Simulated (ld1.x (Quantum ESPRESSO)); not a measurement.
# A PAW potential for europium, from input to tests

Aim: build the potential from the settings below, then test how well it stands in for the atom: other configurations, scattering, ghost states and the plane-wave cutoff that it needs.

The numbers are computed with ld1.x (Quantum ESPRESSO) 7.5 (LDA (PW92), scalar-relativistic, spin-unpolarised reference atom).

**1. The atom and the settings**

Typed settings, in words:

| Item | Value |
| --- | --- |
| element | europium (Eu, Z = 63) |
| type | PAW |
| frozen core | [Kr] 4d10 |
| valence charge | 17 |
| reference configuration | 4f7 5s2 5p6 5d0 6s2 6p0 |
| partial waves | 5s (bound): rcut 2.15, rcutus 2.30 bohr; 6s (bound): rcut 2.15, rcutus 2.30 bohr; 5p (bound): rcut 2.35, rcutus 3.10 bohr; 6p (bound, empty): rcut 2.35, rcutus 3.10 bohr; 5d (bound, empty): rcut 1.75, rcutus 2.15 bohr; 5d channel at 0.25 Ry: rcut 1.75, rcutus 2.15 bohr; 4f (bound): rcut 0.80, rcutus 0.90 bohr; 4f channel at 0.9 Ry: rcut 0.80, rcutus 0.90 bohr |
| local potential | all-electron potential smoothed inside 2.40 bohr (lloc = -1) |
| core correction | not asked for |
| augmentation charge | PSQ, inside the norm-conserving radii |

The nodes and maxima of the atom's own shells, from an earlier all-electron run, set the scale for the radii.

All-electron outer shells of the reference configuration (LDA (PW92), scalar-relativistic, ld1.x):

| shell | level (eV) | outermost node (bohr) | outermost maximum (bohr) |
| --- | --- | --- | --- |
| 4p | -257.76 | 0.30 | 0.55 |
| 4d | -134.70 | 0.27 | 0.57 |
| 5s | -44.80 | 0.67 | 1.23 |
| 5p | -23.88 | 0.72 | 1.41 |
| 6s | -3.76 | 1.66 | 3.56 |
| 4f | -2.92 | – | 0.59 |
| 5d | -1.71 | 0.82 | 2.19 |
| 6p | -1.24 | 2.02 | 4.93 |

**2. Generation**

Input file Eu.in:

```
 &input
   title='Eu', zed=63., rel=1, dft='PW', iswitch=3,
   config='[Xe] 4f7 5d0 6s2 6p0',
   nld=4, rlderiv=3.35, eminld=-5.0, emaxld=5.0, deld=0.02
 /
 &inputp
   pseudotype=3, lpaw=.true., tm=.true., lloc=-1, rcloc=2.40,
   nlcc=.false.,
   which_augfun='PSQ', rmatch_augfun_nc=.true.,
   file_pseudopw='Eu.UPF', file_wfcaegen='ae.wfc', file_wfcncgen='nc.wfc', file_beta='beta', file_chi='chi', file_wfcusgen='us.wfc'
 /
8
5S  1  0   2.00   0.00  2.15  2.30  0.0
6S  2  0   2.00   0.00  2.15  2.30  0.0
5P  2  1   6.00   0.00  2.35  3.10  0.0
6P  3  1   0.00   0.00  2.35  3.10  0.0
5D  3  2   0.00   0.00  1.75  2.15  0.0
5D  3  2   0.00   0.25  1.75  2.15  0.0
4F  4  3   7.00   0.00  0.80  0.90  0.0
4F  4  3   0.00   0.90  0.80  0.90  0.0
 &test
   configts(1)='4f7 5s2 5p6 5d0 6s2 6p0'
 /
```

Run with:

```bash
$ ld1.x < Eu.in > Eu.out
```

Output in Eu.out (without the banner and most projector matrices):

```text
     Program LD1 v.7.5
     --------------------------- All-electron run ----------------------------

     Eu
     scalar relativistic calculation

     atomic number is 63.00
     dft =PW   lsd =0 sic =0 latt =0  beta=0.20 tr2=1.0E-14
     Exchange-correlation= PW
                           (   1   4   0   0   0   0   0)
     mesh =1261 r(mesh) = 100.16965 a.u. xmin = -7.00 dx = 0.01250
     1 Ry =  13.60569312 eV, c = 137.03599908

     n l     nl                  e(Ry)          e(Ha)          e(eV)
     1 0     1S 1( 2.00)     -3551.8301     -1775.9150    -48325.1098
     2 0     2S 1( 2.00)      -583.3346      -291.6673     -7936.6710
     2 1     2P 1( 6.00)      -519.9545      -259.9773     -7074.3417
     3 0     3S 1( 2.00)      -128.3253       -64.1627     -1745.9549
     3 1     3P 1( 6.00)      -108.6015       -54.3007     -1477.5987
     4 0     4S 1( 2.00)       -25.4370       -12.7185      -346.0873
     4 1     4P 1( 6.00)       -18.9448        -9.4724      -257.7570
     3 2     3D 1(10.00)       -82.1746       -41.0873     -1118.0420
     5 0     5S 1( 2.00)        -3.2924        -1.6462       -44.7948
     5 1     5P 1( 6.00)        -1.7548        -0.8774       -23.8753
     4 2     4D 1(10.00)        -9.8999        -4.9500      -134.6952
     4 3     4F 1( 7.00)        -0.2145        -0.1072        -2.9177
     5 2     5D 1( 0.00)        -0.1259        -0.0629        -1.7125
     6 0     6S 1( 2.00)        -0.2767        -0.1383        -3.7646
     6 1     6P 1( 0.00)        -0.0914        -0.0457        -1.2436

     final scf error:  6.5E-15 reached in  37 iterations

     Etot =  -21673.361123 Ry,  -10836.680561 Ha, -294881.100381 eV

     Ekin =   23215.548818 Ry,   11607.774409 Ha,  315863.632894 eV
     Encl =  -52843.674938 Ry,  -26421.837469 Ha, -718974.824694 eV
     Eh   =    8423.955809 Ry,    4211.977905 Ha,  114613.757626 eV
     Exc  =    -469.190812 Ry,    -234.595406 Ha,   -6383.666205 eV

     normalization and overlap integrals

     s(1S/1S) =  1.000000  <r> =   0.0223  <r2> =    0.0007  r(max) =   0.0142
     s(2S/2S) =  1.000000  <r> =   0.0952  <r2> =    0.0107  r(max) =   0.0806
     s(2P/2P) =  1.000000  <r> =   0.0839  <r2> =    0.0086  r(max) =   0.0652
     s(3S/3S) =  1.000000  <r> =   0.2498  <r2> =    0.0713  r(max) =   0.2304
     s(3P/3P) =  1.000000  <r> =   0.2482  <r2> =    0.0714  r(max) =   0.2247
     s(4S/4S) =  1.000000  <r> =   0.5663  <r2> =    0.3621  r(max) =   0.5256
     s(4P/4P) =  1.000000  <r> =   0.5997  <r2> =    0.4093  r(max) =   0.5526
     s(3D/3D) =  1.000000  <r> =   0.2260  <r2> =    0.0601  r(max) =   0.1839
     s(5S/5S) =  1.000000  <r> =   1.3796  <r2> =    2.1448  r(max) =   1.2298
     s(5P/5P) =  1.000000  <r> =   1.6321  <r2> =    3.0372  r(max) =   1.4111
     s(4D/4D) =  1.000000  <r> =   0.6545  <r2> =    0.4974  r(max) =   0.5737
     s(4F/4F) =  1.000001  <r> =   0.9767  <r2> =    1.3448  r(max) =   0.5882
     s(5D/5D) =  1.000000  <r> =   3.3092  <r2> =   13.8159  r(max) =   2.1855
     s(6S/6S) =  1.000000  <r> =   4.2075  <r2> =   20.1456  r(max) =   3.5586
     s(6P/6P) =  1.000000  <r> =   5.9225  <r2> =   40.3344  r(max) =   4.9252

     ------------------------ End of All-electron run ------------------------

     --------------------- Generating PAW atomic setup --------------------

      Generating local potential from pseudized AE potential:
      Matching radius rcloc =   2.4000

      Local pseudo, rcloc= 2.415 Estimated cut-off energy=     4.27 Ry

      Computing core charge for PAW:

       r > 0.87 : true rho core
       r < 0.87 : rho core = a sin(br)/r    a=  34.85  b=   3.07

      Integrated core pseudo-charge :  13.02
      Wfc-us  5S rcutus= 2.298  Estimated cut-off energy=    10.53 Ry
      Wfc-us  6S rcutus= 2.298  Estimated cut-off energy=    21.31 Ry
      Wfc-us  5P rcutus= 3.101  Estimated cut-off energy=     9.13 Ry
      Wfc-us  6P rcutus= 3.101  Estimated cut-off energy=    17.17 Ry
      Wfc-us  5D rcutus= 2.132  Estimated cut-off energy=    24.34 Ry
      Wfc-us  5D rcutus= 2.132  Estimated cut-off energy=    25.06 Ry
      Wfc-us  4F rcutus= 0.911  Estimated cut-off energy=   187.42 Ry
      Wfc-us  4F rcutus= 0.911  Estimated cut-off energy=   192.41 Ry

     Required augmentation: PSQ   radius:    3.100000

     Q pseudized with Bessel functions
     Expected ecutrho=    1095.1135 due to l1=  3   l2=  3

     Estimated PAW energy = -627.214229 Ryd

     The PAW screened D coefficients
     2.42197     1.63700     0.00000     0.00000     0.00000     0.00000
     0.00000     0.00000
     1.63700     0.71825     0.00000     0.00000     0.00000     0.00000
     0.00000     0.00000
     0.00000     0.00000    -0.98895     0.44698     0.00000     0.00000
     0.00000     0.00000
     0.00000     0.00000     0.44698     0.22339     0.00000     0.00000
     0.00000     0.00000
     0.00000     0.00000     0.00000     0.00000    -0.03787    -0.04030
     0.00000     0.00000
     0.00000     0.00000     0.00000     0.00000    -0.04030    -0.04226
     0.00000     0.00000
     0.00000     0.00000     0.00000     0.00000     0.00000     0.00000
   -12.75265    -8.00196
     0.00000     0.00000     0.00000     0.00000     0.00000     0.00000
    -8.00196    -5.11934

     The PAW descreened D coefficients (US)
     0.58335    -0.17598     0.00000     0.00000     0.00000     0.00000
     0.00000     0.00000
    -0.17598    -0.22128     0.00000     0.00000     0.00000     0.00000
     0.00000     0.00000
     0.00000     0.00000     1.82457     0.05754     0.00000     0.00000
     0.00000     0.00000
     0.00000     0.00000     0.05754    -2.10801     0.00000     0.00000
     0.00000     0.00000
     0.00000     0.00000     0.00000     0.00000    -0.05923    -0.06407
     0.00000     0.00000
     0.00000     0.00000     0.00000     0.00000    -0.06407    -0.06858
     0.00000     0.00000
     0.00000     0.00000     0.00000     0.00000     0.00000     0.00000
    -8.72900    -5.35409
     0.00000     0.00000     0.00000     0.00000     0.00000     0.00000
    -5.35409    -3.23452

     ------------------- End of pseudopotential generation -------------------

     [... the all-electron block is printed once more ...]


     Computing logarithmic derivative in   3.36401
     Computing logarithmic derivative in   3.36401
     Computing the partial wave expansion
     R is outside the sphere for l=    0 j= 0.00
     R is outside the sphere for l=    0 j= 0.00
     R is outside the sphere for l=    1 j= 0.00
     R is outside the sphere for l=    1 j= 0.00
     R is outside the sphere for l=    2 j= 0.00
     R is outside the sphere for l=    2 j= 0.00
     R is outside the sphere for l=    3 j= 0.00
     R is outside the sphere for l=    3 j= 0.00

     ---------------------- Testing the pseudopotential ----------------------

     Eu
     scalar relativistic calculation

     atomic number is 63.00   valence charge is 17.00
     dft = SLA  PW   NOGX NOGC   lsd =0 sic =0 latt =0  beta=0.20 tr2=1.0E-14
     mesh =1261 r(mesh) = 100.16965 xmin = -7.00 dx = 0.01250

     n l     nl             e AE (Ry)        e PS (Ry)    De AE-PS (Ry)
     4 3     4F   1( 7.00)       -0.21445       -0.21451        0.00006
     1 0     5S   1( 2.00)       -3.29236       -3.29241        0.00005
     2 1     5P   1( 6.00)       -1.75480       -1.75485        0.00005
     3 2     5D   1( 0.00)       -0.12587       -0.12590        0.00003
     2 0     6S   1( 2.00)       -0.27670       -0.27672        0.00002
     3 1     6P   1( 0.00)       -0.09140       -0.09142        0.00002

     eps = 8.6E-15  iter =  7

     Etot =  -21673.361123 Ry,  -10836.680561 Ha, -294881.100381 eV
     Etotps =  -627.214230 Ry,    -313.607115 Ha,   -8533.684337 eV

     Ekin =     371.526097 Ry,     185.763048 Ha,    5054.870058 eV
     Encl =    -707.061814 Ry,    -353.530907 Ha,   -9620.066067 eV
     Ehrt =     177.512184 Ry,      88.756092 Ha,    2415.176307 eV
     Ecxc =    -469.190697 Ry,    -234.595348 Ha,   -6383.664635 eV

     ---------------------- End of pseudopotential test ----------------------
```

It took 2.1 s on 1 thread of Neoverse-V2, shared host. This counts the later configuration tests of the new file too.

Partial waves on a coarse radial grid (AE all-electron, PS pseudo):

```csv
r (bohr),6p AE,6p PS
0.155,0.0648,0.0239
0.310,-0.0264,0.0917
0.465,-0.1059,0.1923
0.620,-0.0532,0.3094
0.775,0.0431,0.4242
0.930,0.1239,0.5187
1.085,0.1707,0.5786
1.240,0.1844,0.5951
1.395,0.1723,0.5668
1.550,0.1420,0.4983
1.705,0.1004,0.3999
1.860,0.0524,0.2844
2.015,0.0018,0.1653
2.170,-0.0489,0.0539
2.325,-0.0982,-0.0423
2.480,-0.1448,-0.1200
2.635,-0.1883,-0.1802
2.790,-0.2282,-0.2267
2.945,-0.2645,-0.2644
3.100,-0.2971,-0.2971
3.255,-0.3261,-0.3261
3.410,-0.3516,-0.3516
3.565,-0.3738,-0.3738
3.720,-0.3929,-0.3929
3.875,-0.4089,-0.4089
4.030,-0.4222,-0.4222
```

**3. Transferability test**

Input file Eu.test.in:

```
 &input
   title='Eu', zed=63., rel=1, dft='PW', iswitch=2,
   config='[Xe] 4f7 5d0 6s2 6p0'
 /
 &test
   file_pseudo='Eu.UPF', nconf=10,
   configts(1)='4f7 5s2 5p6 5d0 6s2 6p0',
   configts(2)='4f7 5s2 5p6 5d0 6s1 6p0',
   configts(3)='4f7 5s2 5p6 5d0 6s0 6p0',
   configts(4)='4f6 5s2 5p6 5d0 6s0 6p0',
   configts(5)='4f5 5s2 5p6 5d0 6s0 6p0',
   configts(6)='4f7 5s2 5p6 5d1 6s1 6p0',
   configts(7)='4f8 5s2 5p6 5d0 6s0 6p0',
   configts(8)='4f7 5s2 5p5 5d0 6s2 6p0',
   configts(9)='4f7 5s2 5p6 5d0 6s2 6p0', lsdts(9)=1,
   configts(10)='4f7 5s2 5p6 5d0 6s1 6p0', lsdts(10)=1
 /
```

Run with:

```bash
$ ld1.x < Eu.test.in > Eu.test.out
```

Eu.test.out, the pseudopotential blocks, each with the warnings that came before it:

```text
     ---------------------- Testing the pseudopotential ----------------------

     Eu
     scalar relativistic calculation

     atomic number is 63.00   valence charge is 17.00
     dft =SLA  PW   NOGX NOGC   lsd =0 sic =0 latt =0  beta=0.20 tr2=1.0E-14
     mesh =1261 r(mesh) = 100.16965 xmin = -7.00 dx = 0.01250

     n l     nl             e AE (Ry)        e PS (Ry)    De AE-PS (Ry)
     4 3     4F   1( 7.00)       -0.21445       -0.21451        0.00006
     1 0     5S   1( 2.00)       -3.29236       -3.29241        0.00005
     2 1     5P   1( 6.00)       -1.75480       -1.75485        0.00005
     3 2     5D   1( 0.00)       -0.12587       -0.12590        0.00003
     2 0     6S   1( 2.00)       -0.27670       -0.27672        0.00002
     3 1     6P   1( 0.00)       -0.09140       -0.09142        0.00002

     eps = 8.7E-15  iter =  7

     Etot =  -21673.361122 Ry,  -10836.680561 Ha, -294881.100369 eV
     Etotps =  -627.214230 Ry,    -313.607115 Ha,   -8533.684337 eV

     Ekin =     371.526097 Ry,     185.763048 Ha,    5054.870057 eV
     Encl =    -707.061814 Ry,    -353.530907 Ha,   -9620.066066 eV
     Ehrt =     177.512184 Ry,      88.756092 Ha,    2415.176307 eV
     Ecxc =    -469.190697 Ry,    -234.595348 Ha,   -6383.664635 eV

     ---------------------- End of pseudopotential test ----------------------

     ---------------------- Testing the pseudopotential ----------------------

     Eu
     scalar relativistic calculation

     atomic number is 63.00   valence charge is 17.00
     dft =SLA  PW   NOGX NOGC   lsd =0 sic =0 latt =0  beta=0.20 tr2=1.0E-14
     mesh =1261 r(mesh) = 100.16965 xmin = -7.00 dx = 0.01250

     n l     nl             e AE (Ry)        e PS (Ry)    De AE-PS (Ry)
     4 3     4F   1( 7.00)       -0.67492       -0.67565        0.00073
     1 0     5S   1( 2.00)       -3.75757       -3.75848        0.00090
     2 1     5P   1( 6.00)       -2.21828       -2.21906        0.00078
     3 2     5D   1( 0.00)       -0.54173       -0.54209        0.00036
     2 0     6S   1( 1.00)       -0.64583       -0.64590        0.00008
     3 1     6P   1( 0.00)       -0.40275       -0.40465        0.00190

     eps = 5.3E-16  iter = 10

     Etot =  -21672.903842 Ry,  -10836.451921 Ha, -294874.878758 eV
     Etotps =  -626.756753 Ry,    -313.378376 Ha,   -8527.460040 eV
     dEtot_ae =       0.457280 Ry
     dEtot_ps =       0.457477 Ry,   Delta E=      -0.000197 Ry

     Ekin =     371.122037 Ry,     185.561019 Ha,    5049.372553 eV
     Encl =    -698.904707 Ry,    -349.452354 Ha,   -9509.082966 eV
     Ehrt =     169.924213 Ry,      84.962107 Ha,    2311.936702 eV
     Ecxc =    -468.898297 Ry,    -234.449148 Ha,   -6379.686329 eV

     ---------------------- End of pseudopotential test ----------------------

     ---------------------- Testing the pseudopotential ----------------------

     Eu
     scalar relativistic calculation

     atomic number is 63.00   valence charge is 17.00
     dft =SLA  PW   NOGX NOGC   lsd =0 sic =0 latt =0  beta=0.20 tr2=1.0E-14
     mesh =1261 r(mesh) = 100.16965 xmin = -7.00 dx = 0.01250

     n l     nl             e AE (Ry)        e PS (Ry)    De AE-PS (Ry)
     4 3     4F   1( 7.00)       -1.20862       -1.21287        0.00425
     1 0     5S   1( 2.00)       -4.29760       -4.30155        0.00396
     2 1     5P   1( 6.00)       -2.75379       -2.75713        0.00334
     3 2     5D   1( 0.00)       -1.01304       -1.01487        0.00183
     2 0     6S   1( 0.00)       -1.02694       -1.02744        0.00050
     3 1     6P   1( 0.00)       -0.71703       -0.73281        0.01578  !

     eps = 3.4E-15  iter = 12

     Etot =  -21672.063311 Ry,  -10836.031655 Ha, -294863.442746 eV
     Etotps =  -625.915693 Ry,    -312.957846 Ha,   -8516.016835 eV
     dEtot_ae =       1.297811 Ry
     dEtot_ps =       1.298537 Ry,   Delta E=      -0.000726 Ry

     Ekin =     370.164029 Ry,     185.082014 Ha,    5036.338183 eV
     Encl =    -689.044210 Ry,    -344.522105 Ha,   -9374.924065 eV
     Ehrt =     161.557166 Ry,      80.778583 Ha,    2198.097224 eV
     Ecxc =    -468.592678 Ry,    -234.296339 Ha,   -6375.528177 eV

     ---------------------- End of pseudopotential test ----------------------

     BEWARE! Errors in PS-KS equations
     Warning: n=1, l=0 expected 0 nodes, found 1
     Warning: n=2, l=0 expected 1 nodes, found 2
     Warning: n=2, l=1 expected 0 nodes, found 1
     ---------------------- Testing the pseudopotential ----------------------

     Eu
     scalar relativistic calculation

     atomic number is 63.00   valence charge is 17.00
     dft =SLA  PW   NOGX NOGC   lsd =0 sic =0 latt =0  beta=0.20 tr2=1.0E-14
     mesh =1261 r(mesh) = 100.16965 xmin = -7.00 dx = 0.01250

     n l     nl             e AE (Ry)        e PS (Ry)    De AE-PS (Ry)
     4 3     4F   1( 6.00)       -2.45740       -0.02035       -2.43706  !
     1 0     5S   1( 2.00)       -5.37552       -2.84025       -2.53527  !
     2 1     5P   1( 6.00)       -3.75936       -1.37942       -2.37994  !
     3 2     5D   1( 0.00)       -1.82003       -1.82003        0.00000
     2 0     6S   1( 0.00)       -1.63385       -1.63385        0.00000
     3 1     6P   1( 0.00)       -1.23703       -1.23703        0.00000

     eps = 5.1E-16  iter = 32

     Etot =  -21670.246432 Ry,  -10835.123216 Ha, -294838.722857 eV
     Etotps =  -448.141633 Ry,    -224.070816 Ha,   -6097.277533 eV
     dEtot_ae =       3.114690 Ry
     dEtot_ps =     179.072597 Ry,   Delta E=    -175.957907 Ry

     Ekin =     -14.079102 Ry,      -7.039551 Ha,    -191.555946 eV
     Encl =       0.000000 Ry,       0.000000 Ha,       0.000000 eV
     Ehrt =       0.000000 Ry,       0.000000 Ha,       0.000000 eV
     Ecxc =    -434.062531 Ry,    -217.031265 Ha,   -5905.721587 eV

     ---------------------- End of pseudopotential test ----------------------
```

7 tests gave no usable energy difference (4f6 5s2 5p6 5d0 6s0 6p0; 4f5 5s2 5p6 5d0 6s0 6p0; 4f7 5s2 5p6 5d1 6s1 6p0; 4f8 5s2 5p6 5d0 6s0 6p0; others); the test run stopped with "negative rho".

Energies count from the reference configuration 4f7 5s2 5p6 5d0 6s2 6p0; the error is all-electron less pseudo.

```csv
valence configuration,charge,ΔE all-electron (eV),error AE − PS (meV)
4f7 5s2 5p6 5d0 6s1 6p0,+1,6.222,-2.7
4f7 5s2 5p6 5d0 6s0 6p0,+2,17.658,-9.9
```

**4. Logarithmic derivatives**

Taken from the files of the generation run. The phase is arctan(r·u′/u) with u = r·R, unwrapped, with energies in Ry. A pole is an energy at which the radial function vanishes at the test radius. The pseudo phase is shifted by a multiple of π to meet the all-electron one at the reference energy. Levels narrower than the energy grid can be missing from the poles. Left out: p, where the overlap operator is not positive , so their phases aren't trusted. The last column is the largest difference on the grid between −1 and +1 Ry.

```tsv
channel	radius (bohr)	reference (Ry)	poles AE	poles PS	window around the reference with phases within 0.05 rad (Ry)	largest difference near zero (rad)
s	3.36	-0.28	-3.27, 1.44	-3.28, 1.45	below 3.6	0.001
d	3.36	-0.13	0.39, 4.36	0.39, 4.37	the whole range	0.000
f	3.36	-0.21	-0.19, 2.66	-0.19, 2.66	below 4.3	0.000
```

Phases (rad) along the scan:

```csv
E (Ry),s AE,s PS,d AE,d PS
-5.00,1.426,1.426,1.436,1.436
-4.48,1.415,1.415,1.428,1.428
-3.96,1.400,1.400,1.419,1.419
-3.44,1.352,1.352,1.407,1.407
-2.92,-1.753,-1.753,1.392,1.392
-2.40,-1.788,-1.788,1.372,1.372
-1.88,-1.831,-1.831,1.342,1.342
-1.36,-1.904,-1.904,1.293,1.293
-0.84,-2.072,-2.072,1.181,1.181
-0.32,-2.758,-2.758,0.532,0.531
0.20,-4.208,-4.208,-1.445,-1.445
0.72,-4.559,-4.559,-1.695,-1.696
1.24,-4.681,-4.681,-1.869,-1.869
1.76,-4.754,-4.752,-2.301,-2.303
2.28,-4.816,-4.814,-3.893,-3.896
2.80,-4.893,-4.886,-4.442,-4.442
3.32,-5.033,-5.010,-4.590,-4.590
3.84,-5.508,-5.370,-4.663,-4.663
4.36,-7.095,-6.833,-4.712,-4.712
4.88,-7.568,-7.501,-4.754,-4.752
```

**5. Cutoff and ghost test in a Bessel basis**

A separate test, outside the generator: the pseudo-atom's Hamiltonian at the reference potential is diagonalised in spherical Bessel functions j_l(qr) that vanish at 20 bohr, with q² up to the cutoff.

No cutoffs are read. The overlap operator is not positive in p (lowest eigenvalue -1.722), so the test is not defined there. The ghost test is not conclusive.

**6. Summary of results**

| quantity | value |
| --- | --- |
| cutoffs | not determined |
| bound ghosts | not determined |
| largest test error (AE − PS) | -9.9 meV, for 4f7 5s2 5p6 5d0 6s0 6p0 (7 tests unsolved) |
| largest phase difference near zero energy, channels read | 0.001 rad |
| lowest eigenvalue of the overlap (Bessel basis) | -1.722 (p) |
| density cutoff estimated by the generator | 1095 Ry |

The overlap operator is not positive definite in p, so a plane-wave run would break down once the basis is large enough. The worst unpolarised test, 4f7 5s2 5p6 5d0 6s0 6p0, is off by 9.9 meV on 17.7 eV; by total energies transferability rates as good where solved. The test run broke off, so later configurations gave nothing; the verdict rests on few tests. No cutoffs are read. Ghosts could not be judged. Near zero energy the phases of the channels with partial waves that could be evaluated agree within 0.001 rad.
